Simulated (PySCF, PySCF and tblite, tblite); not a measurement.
# C8H7Cl: a path driven as a shift of bonds, and NMR exchange, part 2 of 2

PySCF and tblite. Atoms count from 0. Earlier steps stand in the parts before.

## Step 11: Shieldings, saddle of leg 1: PBE0/pcSseg-1

Job settings and geometry (Å):

```
{"job": {"kind": "nmr", "xc": "PBE0", "basis": "pcSseg-1", "pop": false}, "charge": 0, "multiplicity": 1}
Cl    -1.369593    -2.077024    -1.963056
C     -0.460317    -0.848518    -1.138079
C     -0.215462     0.442896    -1.644212
C      0.771081     1.057701    -0.903910
C      1.201185     0.191533     0.254950
C      0.387186     0.967010     1.261200
C     -0.807267     0.325054     1.516846
C     -0.862327    -0.914089     0.855874
C      0.386806    -1.137216     0.055783
H     -0.775591     0.892871    -2.464070
H      1.140700     2.071927    -1.055278
H      2.281021     0.091051     0.439060
H      0.689604     1.942248     1.642830
H     -1.628265     0.745913     2.100013
H     -1.657036    -1.654407     0.930943
H      0.918276    -2.096949     0.111105
```

What it wrote:

```text
coarse grid: 14656 points
cycle   1  E = -768.4971017088  dE =  1.569e+00  |g| = 3.840e-01  |ddm| = 3.921e+00
cycle   2  E = -768.4608012363  dE =  3.630e-02  |g| = 5.535e-01  |ddm| = 9.002e-01
cycle   3  E = -768.5325665841  dE = -7.177e-02  |g| = 1.384e-01  |ddm| = 6.477e-01
cycle   4  E = -768.5374490702  dE = -4.882e-03  |g| = 4.903e-02  |ddm| = 2.151e-01
cycle   5  E = -768.5380520265  dE = -6.030e-04  |g| = 1.273e-02  |ddm| = 6.302e-02
cycle   6  E = -768.5380902495  dE = -3.822e-05  |g| = 2.761e-03  |ddm| = 1.764e-02
cycle   7  E = -768.5380916196  dE = -1.370e-06  |g| = 1.340e-03  |ddm| = 4.254e-03
final grid: 139016 points
cycle   8  E = -768.5928108562  dE = -3.924e-05  |g| = 8.884e-03  |ddm| = 4.897e-02
cycle   9  E = -768.5927949225  dE =  1.593e-05  |g| = 1.196e-02  |ddm| = 2.454e-02
cycle  10  E = -768.5928307807  dE = -3.586e-05  |g| = 1.475e-03  |ddm| = 1.520e-02
cycle  11  E = -768.5928311483  dE = -3.676e-07  |g| = 6.928e-04  |ddm| = 2.053e-03
cycle  12  E = -768.5928312749  dE = -1.266e-07  |g| = 1.628e-04  |ddm| = 9.138e-04
cycle  13  E = -768.5928312818  dE = -6.965e-09  |g| = 4.902e-05  |ddm| = 2.237e-04
cycle  14  E = -768.5928312824  dE = -5.627e-10  |g| = 1.628e-05  |ddm| = 6.854e-05
converged SCF energy = -768.5928312824

GIAO shielding tensors (ppm)
atom      isotropic    diamagn.    paramagn.     s11        s22        s33       span
  0 Cl     782.416    1145.571    -363.155    631.411    681.527   1034.310    402.899
  1 C       71.043     253.961    -182.918     34.055     56.654    122.421     88.366
  2 C       59.701     246.509    -186.809     -3.556     42.080    140.578    144.133
  3 C       84.178     253.176    -168.998     26.203     61.969    164.362    138.159
  4 C      127.165     245.307    -118.142    112.218    129.077    140.199     27.981
  5 C       76.416     253.129    -176.713     14.204     54.820    160.223    146.019
  6 C       56.257     248.652    -192.395    -21.365     37.540    152.595    173.960
  7 C       85.266     252.188    -166.922     20.192     78.287    157.319    137.128
  8 C      123.972     243.864    -119.892    105.187    124.433    142.296     37.109
  9 H       25.785      29.078      -3.292     21.291     26.731     29.333      8.042
 10 H       26.397      30.341      -3.944     20.172     26.899     32.120     11.948
 11 H       28.542      30.454      -1.912     22.916     23.819     38.890     15.974
 12 H       26.092      30.527      -4.435     20.399     26.725     31.151     10.752
 13 H       25.579      28.908      -3.329     21.734     25.826     29.175      7.441
 14 H       26.962      30.734      -3.772     20.424     29.063     31.398     10.975
 15 H       28.550      30.583      -2.033     23.031     25.183     37.437     14.406
```

Wall time 29 s (1 thread of Arm Neoverse V1, shared host); peak memory 0.9 GiB.

This run: HOMO -5.63 eV, LUMO -0.90 eV; dipole 1.67 D.

## Step 12: Shieldings, end: PBE0/pcSseg-1

Job settings and geometry (Å):

```
{"job": {"kind": "nmr", "xc": "PBE0", "basis": "pcSseg-1", "pop": false}, "charge": 0, "multiplicity": 1}
Cl    -0.843144    -1.599950    -1.709217
C      0.132078    -0.407179    -0.911837
C      0.212467     0.900546    -1.224298
C      1.083645     1.589102    -0.249325
C      1.695106     0.541219     0.637194
C      0.786665     1.526574     1.314330
C     -0.373579     0.767958     1.827717
C     -0.339785    -0.510980     1.408413
C      0.810058    -0.715808     0.422617
H     -0.319721     1.387960    -2.040803
H      1.654495     2.468224    -0.557693
H      2.767520     0.467399     0.832995
H      1.186473     2.375151     1.874384
H     -1.171501     1.214796     2.423779
H     -1.119396    -1.258951     1.563833
H      1.314111    -1.691410     0.462648
```

What it wrote:

```text
coarse grid: 14656 points
cycle   1  E = -768.5173875915  dE =  1.642e+00  |g| = 3.687e-01  |ddm| = 3.935e+00
cycle   2  E = -768.4981190602  dE =  1.927e-02  |g| = 4.807e-01  |ddm| = 8.439e-01
cycle   3  E = -768.5515635295  dE = -5.344e-02  |g| = 1.102e-01  |ddm| = 5.316e-01
cycle   4  E = -768.5542530989  dE = -2.690e-03  |g| = 4.945e-02  |ddm| = 1.596e-01
cycle   5  E = -768.5548422757  dE = -5.892e-04  |g| = 1.241e-02  |ddm| = 5.941e-02
cycle   6  E = -768.5548762911  dE = -3.402e-05  |g| = 3.688e-03  |ddm| = 1.564e-02
cycle   7  E = -768.5548791314  dE = -2.840e-06  |g| = 1.410e-03  |ddm| = 4.481e-03
final grid: 139016 points
cycle   8  E = -768.6090776850  dE = -4.000e-05  |g| = 8.434e-03  |ddm| = 4.663e-02
cycle   9  E = -768.6090638146  dE =  1.387e-05  |g| = 1.133e-02  |ddm| = 2.554e-02
cycle  10  E = -768.6090958550  dE = -3.204e-05  |g| = 1.064e-03  |ddm| = 1.501e-02
cycle  11  E = -768.6090960445  dE = -1.895e-07  |g| = 4.156e-04  |ddm| = 1.303e-03
cycle  12  E = -768.6090960836  dE = -3.903e-08  |g| = 1.140e-04  |ddm| = 4.461e-04
cycle  13  E = -768.6090960863  dE = -2.743e-09  |g| = 4.868e-05  |ddm| = 1.584e-04
cycle  14  E = -768.6090960869  dE = -5.716e-10  |g| = 1.446e-05  |ddm| = 5.819e-05
converged SCF energy = -768.6090960869

GIAO shielding tensors (ppm)
atom      isotropic    diamagn.    paramagn.     s11        s22        s33       span
  0 Cl     748.106    1146.072    -397.966    526.400    720.390    997.528    471.128
  1 C       34.137     251.620    -217.483    -50.106     33.260    119.258    169.364
  2 C       57.933     246.026    -188.093    -30.742     63.228    141.312    172.055
  3 C      142.849     250.635    -107.786    108.256    144.289    176.002     67.747
  4 C      132.046     249.779    -117.733     88.811    127.363    179.963     91.152
  5 C      140.255     252.782    -112.526    101.813    143.718    175.236     73.423
  6 C       50.605     248.670    -198.065    -46.085     50.033    147.867    193.951
  7 C       39.569     250.995    -211.426    -52.876     15.460    156.124    209.000
  8 C      121.956     241.768    -119.812    106.945    118.543    140.379     33.434
  9 H       25.975      29.454      -3.479     22.654     26.137     29.133      6.480
 10 H       28.751      30.368      -1.616     22.377     26.450     37.427     15.050
 11 H       28.305      31.456      -3.151     22.504     25.733     36.677     14.173
 12 H       28.684      30.739      -2.055     22.653     26.360     37.038     14.385
 13 H       25.652      28.969      -3.317     23.255     25.576     28.126      4.871
 14 H       25.403      29.445      -4.042     21.809     25.929     28.471      6.661
 15 H       28.182      29.902      -1.720     24.022     26.060     34.465     10.443
```

Wall time 29 s (1 thread of Arm Neoverse V1, shared host); peak memory 0.9 GiB.

In short: HOMO -6.59 eV, LUMO -0.20 eV; dipole 1.93 D.

## Step 13: Barriers, rates and exchange

Job settings and geometry (Å):

```
{"job": {"smiles": "ClC12C=CC3C=CC1C32", "charge": 0, "mult": 1, "motion": "shift", "what": "Cope rearrangement", "atoms": [3, 2, 1, 7, 6, 5], "drives": [{"terms": [["d", [1, 7], 1], ["d", [3, 5], -1]], "neg": true, "n": 14}], "study": "path", "level": {"kind": "nmr", "xc": "PBE0", "basis": "pcSseg-1"}, "fields": [60, 80, 300], "first": 0, "seed": 883, "refine": {"xc": "B3LYP", "basis": "def2-SVP"}, "kind": "path"}, "charge": 0, "multiplicity": 1}
Cl    -0.924883    -1.576524    -1.509693
C     -0.138283    -0.357504    -0.531517
C      0.195127     0.922298    -1.155130
C      1.257858     1.460691    -0.554500
C      1.682929     0.635700     0.637325
C      0.843853     1.369149     1.659614
C     -0.355405     0.800078     1.785432
C     -0.429943    -0.428614     0.993886
C      0.947336    -0.692437     0.449090
H     -0.366211     1.330093    -1.975331
H      1.693235     2.419864    -0.769379
H      2.750543     0.586491     0.833685
H      1.169203     2.292702     2.103219
H     -1.175589     1.158416     2.380805
H     -1.096108    -1.224883     1.289489
H      1.447742    -1.644746     0.493586
```

What it wrote:

```text
stationary points (kcal/mol above the start)
  n  kind          group   xTB      DFT    lowest mode
  0  minimum      C1       0.00     0.00     186.0
  1  saddle       C1       6.00     8.46    -460.4
  2  minimum      C1      -3.67    -1.73     129.6

GFN2-xTB energies: T/K, barrier G, reaction G (kcal/mol), k forward, k back (1/s)
 150.00     5.10    -3.38   1.15e+05       1.38
 200.00     5.13    -3.39   1.04e+07   2.06e+03
 250.00     5.16    -3.39   1.59e+08   1.73e+05
 298.15     5.21    -3.39   9.45e+08   3.11e+06
 350.00     5.26    -3.38   3.76e+09   2.93e+07
 400.00     5.33    -3.36   1.02e+10   1.49e+08
 500.00     5.48    -3.33   4.21e+10   1.48e+09

B3LYP-D3(BJ)/def2-SVP energies: T/K, barrier G, reaction G (kcal/mol), k forward, k back (1/s)
 150.00     5.32    -1.91   5.53e+04       91.7
 200.00     5.35    -1.92   5.97e+06    4.8e+04
 250.00     5.38    -1.92   1.02e+08   2.15e+06
 298.15     5.43    -1.92   6.53e+08   2.57e+07
 350.00     5.48    -1.91   2.75e+09   1.77e+08
 400.00     5.55    -1.89   7.77e+09   7.18e+08
 500.00     5.70    -1.85   3.38e+10   5.22e+09

PBE0/pcSseg-1 + D3(BJ) energies: T/K, barrier G, reaction G (kcal/mol), k forward, k back (1/s)
 150.00     7.56    -1.44       29.7      0.237
 200.00     7.59    -1.45   2.11e+04        549
 250.00     7.63    -1.45   1.12e+06   6.01e+04
 298.15     7.67    -1.45   1.48e+07   1.28e+06
 350.00     7.73    -1.44   1.09e+08   1.38e+07
 400.00     7.79    -1.43   4.62e+08   7.68e+07
 500.00     7.94    -1.39   3.53e+09   8.73e+08
```

Barriers by level (kcal/mol; entropies in cal/(mol K)). Zero-point and thermal terms come from xTB in every row. ΔG‡ leaves symmetry out; the rate counts one path; effective ΔG‡, where given, is the barrier that would give that rate by Eyring's equation alone:

```
                 level   ΔE‡  with zero-point   ΔH‡   ΔS‡  ΔG‡ (298 K)  ΔE of reaction  k at 298 K (1/s)  effective ΔG‡
              GFN2-xTB  6.00             5.08  4.91  -1.0         5.21           -3.67           9.4e+08           5.21
 B3LYP-D3(BJ)/def2-SVP  6.22             5.29  5.13  -1.0         5.43           -2.20           6.5e+08           5.43
PBE0/pcSseg-1 + D3(BJ)  8.46             7.54  7.37  -1.0         7.67           -1.73           1.5e+07           7.67
```

Sites that the driver pairs across this motion, and where their lines would merge (no couplings; faster rotations or exchange between molecules can average them sooner):

```
nucleus        sites: shielding (ppm)  proton frequency (MHz)  spread (Hz)  coalescence (K)  lines at 298 K
    13C     C5: 42.5; C5 (end): 140.3                     300         7380        not given               –
    13C     C3: 45.7; C3 (end): 142.8                     300         7328        not given               –
    13C     C7: 128.5; C7 (end): 39.6                     300         6713        not given               –
    13C     C1: 109.7; C1 (end): 34.1                     300         5702        not given               –
     1H  H12: 25.38; H12 (end): 28.68                     300          991        not given               –
     1H  H10: 25.55; H10 (end): 28.75                     300          961        not given               –
     1H  H14: 28.33; H14 (end): 25.40                     300          879        not given               –
    13C    C4: 124.7; C4 (end): 132.0                     300          551        not given               –
```

A dash: the driver gave no coalescence for this row (it judged the minor form too scarce).

Rows that set an atom against itself at the end compare its shielding in the two forms.

## Step 14: Results

What follows sums up all 2 parts.

```
                        quantity                             value
barrier (PBE0/pcSseg-1 + D3(BJ))  ΔE‡ 8.5, ΔG‡(298 K) 7.7 kcal/mol
              barrier (GFN2-xTB)                  ΔE‡ 6.0 kcal/mol
                   rate at 298 K                       1.5e+07 s⁻¹
                 end of the path      -1.7 kcal/mol from the start
```

What this shows: The barrier is 8.5 kcal/mol at the DFT level (xTB: 6.0); with thermal terms and the count of paths the DFT value gives a rate of 1.5e+07 s⁻¹ at 298 K. An error of 1.4 kcal/mol changes that rate tenfold.
